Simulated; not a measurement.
# LaAs (Fm-3m): convergence test of the plane-wave cutoff in Python

How high a cutoff does LaAs (Fm-3m) need? The task is a convergence test of the plane-wave cutoff, for LaAs (Fm-3m).

Computed with the Python package of the program. Level of theory: DFT revPBE, plane waves, PAW.

## 1. The system

Symmetry: Fm-3m, No. 225, cubic system. Conventional cell: a = 6.151 Å, b = 6.151 Å, c = 6.151 Å, α = 90.00°, β = 90.00°, γ = 90.00°. Around La (site symmetry m-3m) lie 6 As at 3.08 Å. As (site symmetry m-3m) has 6 La at 3.08 Å as nearest neighbours.

The script holds or builds the structure itself.

## 2. The code

run_ecut.py reads:

```python
"""Cutoff test for LaAs."""

import warnings

import dft
import matplotlib.pyplot as plt

warnings.simplefilter("ignore", dft.DeckWarning)

crystal = (
    dft.Lattice.from_parameters(4.349414, 4.349414, 4.349414, alpha=60.0, beta=60.0, gamma=60.0)
    .atom("La", (0.5, 0.5, 0.5))
    .atom("As", (0.0, 0.0, 0.0))
)

model = (
    crystal.calculation()
    .occupations(dft.OccupationsMethod.COLD, width=0.1)
    .functional("revpbe")
    .kpoints(spacing=0.23)
    .forces()
    .stress()
)

rows = []
for value in [250, 350, 450, 550]:
    r = model.basis(value).run(threads=1, backend="cpu").report
    rows.append((value, r["free_energy_ev"] / len(r["lattice"]["sites"]), r["n_iterations"], sum(r["stress_gpa"][i][i] for i in range(3)) / 3, max(abs(f) for row in r["forces_ev_ang"] for f in row), r["n_pw"]))

print(" cutoff (eV)   F/atom (eV)    iterations       P (GPa)  max force (eV/A)   plane waves")
for row in rows:
    print(f"{str(row[0]):>12s}  {row[1]:12.5f}  {row[2]:12d}  {row[3]:12.3f}  {row[4]:16.4f}  {row[5]:12d}")

# differences from the last row
for row in rows[:-1]:
    shift = 1000 * (row[1] - rows[-1][1])
    print(f"{row[0]}: {shift:+.2f} meV/atom" + ("  (within 2 meV)" if abs(shift) < 2 else ""))
plt.figure(figsize=(4.5, 3))
plt.plot([str(row[0]) for row in rows], [1000 * (row[1] - rows[-1][1]) for row in rows], "o-")
plt.xlabel("cutoff (eV)")
plt.ylabel("F - F(last) (meV/atom)")
plt.tight_layout()
plt.savefig("ecut.png", dpi=100)
```

## 3. The input behind the calls

The engine receives this input (first run):

```yaml
crystal:
  lattice:
    a: 4.349414
    b: 4.349414
    c: 4.349414
    alpha: 60.0
    beta: 60.0
    gamma: 60.0
  atoms:
    - { symbol: La, position: [0.5, 0.5, 0.5] }
    - { symbol: As, position: [0.0, 0.0, 0.0] }
basis:
  ecutwfc: 250.0
kpoints:
  mp_grid:
    kspacing: 0.23
hamiltonian:
  xc: revpbe
scf:
  occupations:
    method: cold
    width: 0.1
output:
  forces: true
  stress: true
```

## 4. Running it

Run with:

```sh
> python run_ecut.py
```

The log of the run:

```text
 cutoff (eV)   F/atom (eV)    iterations       P (GPa)  max force (eV/A)   plane waves
         250   -5559.75007             7         2.978            0.0000           531
         350   -5560.19373             5         2.708            0.0000           893
         450   -5560.19712             5         2.713            0.0000          1243
         550   -5560.19738             5         2.713            0.0000          1687
250: +447.31 meV/atom
350: +3.65 meV/atom
450: +0.26 meV/atom  (within 2 meV)
```

It took 12 s on 1 thread, shared host.

## 5. Inputs of later runs

The engine's inputs for the other runs:

Run 2, against run 1:

```diff
@@ -13 +13 @@
-  ecutwfc: 250.0
+  ecutwfc: 350.0
```

Run 3, against run 1:

```diff
@@ -13 +13 @@
-  ecutwfc: 250.0
+  ecutwfc: 450.0
```

Run 4, against run 1:

```diff
@@ -13 +13 @@
-  ecutwfc: 250.0
+  ecutwfc: 550.0
```

Lines on the test bed's own set-up are left out of the output.

## 6. What each run gave

From the records of these 4 runs:

```csv
run,cutoff (eV),energy from run 4 (meV/atom),pressure (GPa),SCF cycles,CPU time (s)
1,250,447.31,2.98,7,1.5
2,350,3.65,2.71,5,1.6
3,450,0.26,2.71,5,2.4
4,550,0.00,2.71,5,2.6
```

Energies are free energies F = E - TS of the smeared occupations. 

## 7. Summary of results

| quantity | value |
| --- | --- |
| runs compared | 4 |
| last run but one, from the last | +0.26 meV/atom |
| within 5 meV/atom of the last run from | 350 |

In words: Runs 1, 2: each has a cutoff under the recommended one, so what rests on them isn't a property of the system. From 450 eV on it stays within 2 meV an atom of the value at 550 eV; the first row (250 eV) is off by 447.3 meV and the last but one by 0.26 meV. The energy falls steadily, as expected when plane waves are added. The pressure moves from 2.98 to 2.71 GPa (the program's stress holds a Pulay correction, so it settles early). Reading the output:
- For a metal this k-point mesh is coarse: on a finer one energies can move by several to tens of meV an atom and pressures by half a GPa or more, differences at one mesh by less.
- Forces vanish by symmetry here and test nothing.
- Pressure is positive in compression.
- Shifts are counted from the last row, which is itself no proven limit.
